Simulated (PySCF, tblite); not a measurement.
# C42H36O6S6: electronic excitations, NMR shifts

Wanted: electronic excitations, NMR shifts for C42H36O6S6 (`COc1c2cccc1Sc1cccc(c1OC)Sc1cccc(c1OC)Sc1cccc(c1OC)Sc1cccc(c1OC)Sc1cccc(c1OC)S2`).

Programs: tblite 0.8.0 and PySCF 2.14.0, with routines of our own; each step states its level. All values are computed. Atoms count from 0.

## 1. The system as given

90 atoms, charge 0, multiplicity 1; geometry from: force field, distance geometry or constructed start.

## 2. Relaxing the molecule with GFN2-xTB

What the job is given:

```
{"job": {"kind": "relax", "xc": "GFN2-xTB", "basis": "xTB"}, "charge": 0, "multiplicity": 1}
C      6.165700    -2.293100     1.848000
O      4.966800    -1.507900     1.719700
C      4.574300    -1.446300     0.410400
C      5.002900    -0.372800    -0.408800
C      4.576200    -0.329000    -1.735500
C      3.700300    -1.289800    -2.249700
C      3.247100    -2.316100    -1.429400
C      3.666800    -2.397600    -0.089300
S      3.057400    -3.756700     0.911600
C      1.316700    -3.328400     1.033400
C      0.949900    -2.264400     1.862900
C     -0.389200    -1.903600     1.998100
C     -1.371900    -2.592200     1.293900
C     -1.025700    -3.648200     0.427900
C      0.319000    -4.031900     0.335300
O      0.678600    -5.058300    -0.510800
C      0.666600    -6.307800     0.176600
S     -2.321700    -4.476700    -0.506200
C     -3.051900    -3.080600    -1.364300
C     -2.343100    -2.511800    -2.432500
C     -2.845500    -1.383400    -3.089000
C     -4.039100    -0.804500    -2.667100
C     -4.755900    -1.351000    -1.590500
C     -4.291900    -2.534800    -0.985000
O     -4.981400    -3.076700     0.073500
C     -5.915700    -4.056400    -0.401800
S     -6.228600    -0.500100    -1.016900
C     -5.495000     0.996900    -0.352400
C     -5.933500     2.216600    -0.886300
C     -5.347800     3.417600    -0.478900
C     -4.294300     3.409300     0.433300
C     -3.843600     2.204400     0.980300
C     -4.487300     1.003800     0.627100
O     -4.051500    -0.173800     1.198500
C     -4.852000    -0.495200     2.330700
S     -2.419100     2.231900     2.071000
C     -1.089600     2.297200     0.863100
C     -0.952900     1.264900    -0.070800
C      0.055600     1.296500    -1.030000
C      0.946500     2.371900    -1.059900
C      0.874200     3.394100    -0.107000
C     -0.163100     3.357600     0.843700
O     -0.249400     4.349200     1.796200
C     -1.011500     5.462900     1.331200
S      2.030100     4.765300    -0.136400
C      3.616800     4.043400    -0.551300
C      4.375900     4.731500    -1.511000
C      5.628300     4.273300    -1.901900
C      6.143700     3.103000    -1.348000
C      5.411900     2.389500    -0.387500
C      4.163900     2.878900     0.045700
O      3.456300     2.186700     0.983900
C      3.742300     2.657200     2.299300
S      6.131200     0.869400     0.220100
H      6.989500    -1.863800     1.277100
H      6.448300    -2.290300     2.905700
H      6.003400    -3.335100     1.541700
H      4.924100     0.468500    -2.403400
H      3.378900    -1.237300    -3.279000
H      2.563000    -3.057500    -1.836800
H      1.704700    -1.703300     2.414800
H     -0.662000    -1.072300     2.642200
H     -2.404600    -2.288600     1.405900
H     -0.333900    -6.551100     0.549200
H      1.389400    -6.319100     1.004500
H      0.954900    -7.084800    -0.535200
H     -1.392600    -2.933200    -2.753500
H     -2.284600    -0.949800    -3.909100
H     -4.397000     0.087800    -3.170900
H     -5.403100    -4.884500    -0.906300
H     -6.656400    -3.613900    -1.067500
H     -6.437200    -4.469800     0.465500
H     -6.725700     2.237900    -1.624200
H     -5.695200     4.362900    -0.901500
H     -3.826200     4.350300     0.708200
H     -4.794100     0.287000     3.095000
H     -5.897900    -0.681600     2.056500
H     -4.453500    -1.415000     2.776600
H     -1.631100     0.406800    -0.059900
H      0.145400     0.484400    -1.745400
H      1.725300     2.371400    -1.822600
H     -1.899100     5.572900     1.974300
H     -0.402300     6.364600     1.441100
H     -1.346300     5.374800     0.289400
H      3.977400     5.647900    -1.962900
H      6.198300     4.824900    -2.646400
H      7.118100     2.744100    -1.674900
H      4.798400     2.537400     2.542400
H      3.162200     2.060400     3.006200
H      3.449500     3.705300     2.423100
```

Run with:

```sh
> OMP_NUM_THREADS=8 python large_run.py task.json out
```

The driver reads the jobs from task.json and runs them one after another.

Log:

```text
step      E/eV     max force
  0   -4137.98849    1.074
  1   -4138.20795    0.540
  2   -4138.30973    0.459
  3   -4138.35985    0.343
  4   -4138.40150    0.256
  5   -4138.43738    0.303
  6   -4138.46921    0.289
  7   -4138.49752    0.265
  8   -4138.52064    0.210
  9   -4138.53796    0.167
 10   -4138.55326    0.153
 11   -4138.56790    0.166
 12   -4138.58218    0.149
 13   -4138.59586    0.183
 14   -4138.60971    0.187
 15   -4138.62466    0.167
 16   -4138.63895    0.165
 17   -4138.65045    0.148
 18   -4138.66046    0.151
 19   -4138.67176    0.134
 20   -4138.68456    0.196
 21   -4138.69608    0.189
 22   -4138.70498    0.140
 23   -4138.71300    0.156
 24   -4138.72195    0.136
 25   -4138.73157    0.145
 26   -4138.74068    0.138
 27   -4138.74924    0.106
 28   -4138.75832    0.115
 29   -4138.76786    0.117
 30   -4138.77620    0.121
 31   -4138.78354    0.115
 32   -4138.79171    0.110
 33   -4138.80119    0.133
 34   -4138.80975    0.118
 35   -4138.81530    0.088
 36   -4138.81740    0.084
 37   -4138.82470    0.084
 38   -4138.82688    0.077
 39   -4138.83181    0.089
 40   -4138.83471    0.079
 41   -4138.83807    0.069
 42   -4138.84093    0.069
 43   -4138.84332    0.067
 44   -4138.84510    0.065
 45   -4138.84689    0.051
 46   -4138.84882    0.059
 47   -4138.85071    0.083
 48   -4138.85252    0.085
 49   -4138.85448    0.065
 50   -4138.85660    0.064
 51   -4138.85858    0.053
 52   -4138.86028    0.066
 53   -4138.86200    0.070
 54   -4138.86415    0.062
 55   -4138.86663    0.073
 56   -4138.86889    0.077
 57   -4138.87089    0.054
 58   -4138.87299    0.072
 59   -4138.87540    0.069
 60   -4138.87809    0.086
 61   -4138.88078    0.095
 62   -4138.88352    0.079
 63   -4138.88657    0.089
 64   -4138.88995    0.078
 65   -4138.89326    0.071
 66   -4138.89634    0.078
 67   -4138.89942    0.096
 68   -4138.90282    0.114
 69   -4138.90676    0.113
 70   -4138.91129    0.100
 71   -4138.91601    0.098
 72   -4138.91977    0.088
 73   -4138.92201    0.141
 74   -4138.92449    0.059
 75   -4138.92604    0.043
 76   -4138.92744    0.046
 77   -4138.92865    0.044
 78   -4138.92942    0.035
 79   -4138.92994    0.026
 80   -4138.93046    0.037
 81   -4138.93111    0.041
 82   -4138.93189    0.044
 83   -4138.93276    0.041
 84   -4138.93378    0.050
 85   -4138.93504    0.058
 86   -4138.93648    0.050
 87   -4138.93790    0.052
 88   -4138.93921    0.052
 89   -4138.94046    0.056
 90   -4138.94165    0.056
 91   -4138.94267    0.045
 92   -4138.94354    0.048
 93   -4138.94442    0.047
 94   -4138.94539    0.048
 95   -4138.94630    0.045
 96   -4138.94701    0.036
 97   -4138.94759    0.033
 98   -4138.94827    0.038
 99   -4138.94908    0.048
100   -4138.94989    0.053
101   -4138.95065    0.046
102   -4138.95145    0.044
103   -4138.95235    0.047
104   -4138.95331    0.050
105   -4138.95421    0.061
106   -4138.95498    0.048
107   -4138.95564    0.034
108   -4138.95623    0.036
109   -4138.95678    0.039
110   -4138.95739    0.042
111   -4138.95813    0.043
112   -4138.95899    0.049
113   -4138.95987    0.063
114   -4138.96069    0.064
115   -4138.96149    0.043
116   -4138.96225    0.046
117   -4138.96301    0.050
118   -4138.96372    0.069
119   -4138.96450    0.067
120   -4138.96542    0.051
121   -4138.96634    0.055
122   -4138.96709    0.038
123   -4138.96773    0.037
124   -4138.96841    0.040
125   -4138.96921    0.045
126   -4138.96997    0.044
127   -4138.97063    0.044
128   -4138.97125    0.039
129   -4138.97197    0.042
130   -4138.97277    0.043
131   -4138.97356    0.036
132   -4138.97420    0.036
133   -4138.97479    0.040
134   -4138.97542    0.037
135   -4138.97606    0.039
136   -4138.97668    0.040
137   -4138.97738    0.056
138   -4138.97815    0.060
139   -4138.97894    0.042
140   -4138.97958    0.039
141   -4138.98019    0.040
142   -4138.98092    0.056
143   -4138.98221    0.060
144   -4138.98335    0.054
145   -4138.98441    0.065
146   -4138.98524    0.062
147   -4138.98606    0.057
148   -4138.98683    0.061
149   -4138.98772    0.053
150   -4138.98865    0.053
151   -4138.98945    0.048
152   -4138.99043    0.053
153   -4138.99132    0.041
154   -4138.99193    0.039
155   -4138.99245    0.037
156   -4138.99294    0.041
157   -4138.99345    0.029
158   -4138.99391    0.027
159   -4138.99425    0.026
160   -4138.99475    0.035
161   -4138.99525    0.033
162   -4138.99575    0.032
163   -4138.99622    0.029
164   -4138.99665    0.026
165   -4138.99704    0.029
166   -4138.99740    0.032
167   -4138.99774    0.026
168   -4138.99810    0.026
169   -4138.99841    0.025
170   -4138.99866    0.021
171   -4138.99891    0.023
172   -4138.99915    0.022
173   -4138.99941    0.024
174   -4138.99970    0.027
175   -4139.00005    0.026
176   -4139.00045    0.026
177   -4139.00089    0.027
178   -4139.00131    0.026
179   -4139.00169    0.027
180   -4139.00206    0.025
181   -4139.00242    0.033
182   -4139.00280    0.027
183   -4139.00320    0.029
184   -4139.00363    0.026
185   -4139.00406    0.030
186   -4139.00448    0.032
187   -4139.00489    0.033
188   -4139.00534    0.030
189   -4139.00586    0.030
190   -4139.00643    0.030
191   -4139.00699    0.030
192   -4139.00754    0.041
193   -4139.00810    0.045
194   -4139.00881    0.035
195   -4139.00952    0.037
196   -4139.01015    0.037
197   -4139.01082    0.036
198   -4139.01159    0.033
199   -4139.01235    0.037
200   -4139.01296    0.035
201   -4139.01346    0.049
202   -4139.01396    0.041
203   -4139.01465    0.046
204   -4139.01525    0.040
205   -4139.01580    0.042
206   -4139.01641    0.035
207   -4139.01709    0.046
208   -4139.01779    0.044
209   -4139.01840    0.032
210   -4139.01892    0.030
211   -4139.01937    0.029
212   -4139.01978    0.035
213   -4139.02017    0.031
214   -4139.02054    0.030
215   -4139.02091    0.035
216   -4139.02129    0.052
217   -4139.02168    0.031
218   -4139.02210    0.026
219   -4139.02239    0.028
220   -4139.02283    0.034
221   -4139.02326    0.040
222   -4139.02370    0.039
223   -4139.02415    0.030
224   -4139.02465    0.033
225   -4139.02517    0.029
226   -4139.02562    0.023
227   -4139.02597    0.026
228   -4139.02627    0.026
229   -4139.02656    0.028
230   -4139.02685    0.032
231   -4139.02716    0.035
232   -4139.02752    0.029
233   -4139.02785    0.030
234   -4139.02820    0.027
235   -4139.02852    0.028
236   -4139.02882    0.026
237   -4139.02912    0.023
238   -4139.02944    0.025
239   -4139.02979    0.028
240   -4139.03013    0.029
241   -4139.03049    0.027
242   -4139.03084    0.025
243   -4139.03113    0.022
244   -4139.03135    0.029
245   -4139.03153    0.024
246   -4139.03173    0.023
247   -4139.03198    0.021
248   -4139.03221    0.022
249   -4139.03245    0.021
250   -4139.03278    0.029
251   -4139.03324    0.039
252   -4139.03379    0.042
253   -4139.03436    0.036
254   -4139.03494    0.036
255   -4139.03555    0.031
256   -4139.03617    0.031
257   -4139.03668    0.026
258   -4139.03707    0.026
259   -4139.03739    0.025
260   -4139.03768    0.030
261   -4139.03795    0.024
262   -4139.03816    0.020
```

Relaxation path:

| step | energy from step 0 (eV) | largest force (eV/Å) |
| --- | --- | --- |
| 0 | 0.0000 | 1.0736 |
| 1 | -0.2195 | 0.5395 |
| 2 | -0.3212 | 0.4586 |
| 3 | -0.3714 | 0.3426 |
| 4 | -0.4130 | 0.2558 |
| 5 | -0.4489 | 0.3021 |
| 6 | -0.4807 | 0.2884 |
| 7 | -0.5090 | 0.2645 |
| 8 | -0.5322 | 0.2102 |
| 30 | -0.7877 | 0.1208 |
| 53 | -0.8735 | 0.0699 |
| 76 | -0.9390 | 0.0465 |
| 98 | -0.9598 | 0.0375 |
| 121 | -0.9779 | 0.0549 |
| 144 | -0.9949 | 0.0537 |
| 167 | -1.0093 | 0.0255 |
| 189 | -1.0174 | 0.0306 |
| 212 | -1.0313 | 0.0347 |
| 235 | -1.0400 | 0.0287 |
| 258 | -1.0486 | 0.0256 |
| 259 | -1.0489 | 0.0248 |
| 260 | -1.0492 | 0.0304 |
| 261 | -1.0495 | 0.0243 |
| 262 | -1.0497 | 0.0193 |

Distances of close pairs at the start and the end, largest changes first:

| bond | before (Å) | after (Å) | change (Å) |
| --- | --- | --- | --- |
| C0–O1 | 1.439 | 1.414 | -0.025 |
| C3–S53 | 1.792 | 1.768 | -0.024 |
| C41–O42 | 1.378 | 1.355 | -0.023 |
| C40–S44 | 1.794 | 1.771 | -0.023 |
| O42–C43 | 1.427 | 1.406 | -0.021 |
| C39–C40 | 1.399 | 1.378 | -0.021 |
| C45–C50 | 1.418 | 1.397 | -0.021 |
| C12–C13 | 1.409 | 1.388 | -0.021 |

The next job starts from the end point, and lists it.

## 3. Electronic excitations: TDA B3LYP/def2-SVP

What the job is given:

```
{"job": {"kind": "uv", "basis": "def2-SVP", "grid": 1, "kgrid": 0, "vcut": 1.5, "nstates": 6, "ntriplets": 2, "tda": true, "delta": [], "pop": true, "xc": "B3LYP"}, "charge": 0, "multiplicity": 1}
C      6.300443    -2.621695     1.472738
O      5.380295    -1.549395     1.412667
C      4.679919    -1.429458     0.241490
C      4.910432    -0.314076    -0.567863
C      4.196010    -0.119094    -1.739366
C      3.225102    -1.029735    -2.111207
C      2.964461    -2.126157    -1.313457
C      3.678574    -2.317557    -0.139032
S      3.188512    -3.666511     0.922232
C      1.506624    -3.101231     1.086145
C      1.273402    -1.839844     1.612906
C     -0.019028    -1.358418     1.691714
C     -1.070756    -2.126267     1.227886
C     -0.832591    -3.378651     0.679532
C      0.462126    -3.894664     0.615594
O      0.733104    -5.093409     0.007919
C      0.457007    -6.239364     0.788390
S     -2.189799    -4.297149    -0.021723
C     -2.824857    -2.953663    -0.996179
C     -1.974390    -2.279613    -1.860622
C     -2.432151    -1.179058    -2.557492
C     -3.726468    -0.733549    -2.362542
C     -4.569806    -1.402154    -1.489325
C     -4.148831    -2.552239    -0.822291
O     -4.934561    -3.221555     0.074558
C     -6.049922    -3.897708    -0.470681
S     -6.157227    -0.664782    -1.129390
C     -5.514434     0.935118    -0.682485
C     -6.020436     2.073162    -1.289686
C     -5.471325     3.312349    -1.012737
C     -4.406549     3.415276    -0.136075
C     -3.922528     2.281610     0.495501
C     -4.480228     1.029295     0.254405
O     -3.959321    -0.068861     0.888657
C     -4.760456    -0.579555     1.942656
S     -2.630836     2.417474     1.725578
C     -1.176559     2.393219     0.677051
C     -1.021583     1.269278    -0.132920
C      0.084422     1.118055    -0.939896
C      1.067210     2.095213    -0.956672
C      0.929915     3.197727    -0.141589
C     -0.193361     3.379285     0.692377
O     -0.119401     4.533431     1.398292
C     -1.133563     4.975219     2.265957
S      2.062380     4.558527    -0.094466
C      3.626456     3.911753    -0.637356
C      4.384646     4.754778    -1.444795
C      5.662810     4.403819    -1.830710
C      6.191940     3.191055    -1.426325
C      5.442539     2.346491    -0.623508
C      4.161098     2.701089    -0.189999
O      3.459909     1.828765     0.607203
C      3.377471     2.199480     1.971202
S      6.159603     0.823691    -0.047891
H      7.118127    -2.469790     0.759363
H      6.696687    -2.614771     2.486000
H      5.820272    -3.584118     1.273891
H      4.406901     0.740369    -2.358448
H      2.670622    -0.881781    -3.025521
H      2.202423    -2.841759    -1.583341
H      2.110328    -1.243038     1.942222
H     -0.210554    -0.379913     2.103513
H     -2.078726    -1.743264     1.260594
H     -0.590773    -6.267814     1.103837
H      1.104812    -6.270470     1.671233
H      0.669871    -7.093171     0.148502
H     -0.956145    -2.620937    -1.970713
H     -1.779979    -0.653015    -3.237304
H     -4.080487     0.154648    -2.864716
H     -5.724243    -4.725199    -1.110510
H     -6.694179    -3.227473    -1.047371
H     -6.603487    -4.292509     0.378690
H     -6.833668     1.971792    -1.992195
H     -5.869461     4.195465    -1.487969
H     -3.957239     4.373648     0.074205
H     -4.743776     0.105589     2.796654
H     -5.792112    -0.740380     1.621507
H     -4.320976    -1.534118     2.223997
H     -1.786364     0.508295    -0.116376
H      0.190467     0.233890    -1.547990
H      1.933212     1.990906    -1.590401
H     -1.316984     4.265903     3.076965
H     -0.759169     5.912331     2.677644
H     -2.069686     5.163420     1.734889
H      3.950234     5.692340    -1.754443
H      6.241945     5.068243    -2.452843
H      7.184933     2.887756    -1.717224
H      4.358291     2.118746     2.451775
H      2.686148     1.494527     2.429308
H      2.998131     3.217796     2.095054
```

Method: TDA B3LYP/def2-SVP, vertical, gas phase, core orbitals frozen in the response, virtual orbitals cut by energy.

Log:

```text
start: PBE on a coarse grid of 77865 points
cycle   1  E = -4455.4301679795  dE =  8.773e+00  |g| = 1.522e+00  |ddm| = 1.394e+01
cycle   2  E = -4454.1077411044  dE =  1.322e+00  |g| = 2.864e+00  |ddm| = 7.061e+00
cycle   3  E = -4455.8927838199  dE = -1.785e+00  |g| = 5.211e-01  |ddm| = 5.527e+00
cycle   4  E = -4455.9556117937  dE = -6.283e-02  |g| = 2.393e-01  |ddm| = 1.162e+00
cycle   5  E = -4455.9688255103  dE = -1.321e-02  |g| = 1.058e-01  |ddm| = 4.714e-01
cycle   6  E = -4455.9713045604  dE = -2.479e-03  |g| = 4.001e-02  |ddm| = 1.919e-01
cycle   7  E = -4455.9716931620  dE = -3.886e-04  |g| = 1.237e-02  |ddm| = 8.004e-02
cycle   8  E = -4455.9717299354  dE = -3.677e-05  |g| = 5.347e-03  |ddm| = 2.342e-02
final grid: 331053 points
cycle   9  E = -4460.3069442182  dE = -1.608e-02  |g| = 1.772e-01  |ddm| = 1.103e+00
cycle  10  E = -4460.2957829162  dE =  1.116e-02  |g| = 2.972e-01  |ddm| = 5.911e-01
cycle  11  E = -4460.3127258838  dE = -1.694e-02  |g| = 2.320e-02  |ddm| = 3.908e-01
cycle  12  E = -4460.3128469312  dE = -1.210e-04  |g| = 9.741e-03  |ddm| = 4.934e-02
cycle  13  E = -4460.3128751182  dE = -2.819e-05  |g| = 3.235e-03  |ddm| = 1.718e-02
cycle  14  E = -4460.3128748354  dE =  2.828e-07  |g| = 8.050e-04  |ddm| = 5.700e-03
cycle  15  E = -4460.3128772563  dE = -2.421e-06  |g| = 3.177e-04  |ddm| = 1.711e-03
cycle  16  E = -4460.3128764012  dE =  8.552e-07  |g| = 8.691e-05  |ddm| = 6.074e-04
converged SCF energy = -4460.3128764012

Static polarisability (au): isotropic 575.883, principal 384.944 616.634 726.071

Singlet excitations
state   eV       nm        f      main configurations
  1   3.8683    320.5   0.01167   H->L 0.89
  2   3.8936    318.4   0.00792   H-1->L 0.79
  3   3.9616    313.0   0.02176   H->L+1 0.74
  4   4.0029    309.7   0.00281   H-1->L+1 0.37, H-3->L 0.35, H-3->L+1 0.10
  5   4.0145    308.8   0.02061   H-1->L+1 0.38, H-3->L 0.36
  6   4.0854    303.5   0.00707   H->L+2 0.19, H->L+3 0.17, H-1->L+2 0.11

Triplet excitations (Tamm-Dancoff, eV): 3.3469 3.3898
```

Wall time 3.2 min (8 threads of Arm Neoverse V2, shared host); peak memory 7.2 GiB.

The orbitals next to the gap, with their largest atomic shares:

| orbital | eV | atoms |
| --- | --- | --- |
| HOMO−4 | -5.92 | S8 33 %, S17 14 %, C14 8 % |
| HOMO−3 | -5.90 | S35 43 %, C36 11 %, C39 8 % |
| HOMO−2 | -5.71 | S53 27 %, S17 16 %, C2 5 % |
| HOMO−1 | -5.54 | S17 14 %, S8 13 %, S44 13 % |
| HOMO | -5.46 | S44 24 %, S53 12 %, C37 6 % |
| LUMO | -1.16 | C30 16 %, C27 15 %, C28 11 % |
| LUMO+1 | -1.01 | C28 10 %, C31 10 %, C21 9 % |
| LUMO+2 | -0.80 | C12 13 %, C9 10 %, C10 8 % |
| LUMO+3 | -0.75 | C46 13 %, C49 12 %, C6 10 % |

With each of the 6 states as a Gaussian band of 0.4 eV half-width at 1/e, the curve within the window shown has maxima at 313 nm (ε 2,800) L/(mol cm). Beyond the last state computed it falls off for lack of states. The curve at chosen wavelengths:

nm, ε (L/mol/cm) and a bar:
```
      283       1008 ##########
      287       1335 #############
      291       1681 #################
      295       2021 #####################
      298       2254 ########################
      302       2518 ##########################
      306       2708 #############################
      310       2813 ##############################
      314       2829 ##############################
      318       2762 #############################
      321       2663 ############################
      325       2480 ##########################
      329       2255 ########################
      333       2005 #####################
      337       1745 ##################
      341       1491 ###############
      344       1309 #############
      348       1085 ##########
      352        886 ########
      356        712 ######
      360        566 #####
      364        444 ###
      367        367 ##
      371        282 #
      375        215 #
      379        163
```

Further results of this job:

| property | computed |
| --- | --- |
| dipole moment (D) | 3.32 |
| polarisability (Å³) | 85.34 |
| HOMO–LUMO gap (eV) | 4.30 |
| −ε(HOMO) (eV) | 5.46 |

(Continued in part 2 of 2.)
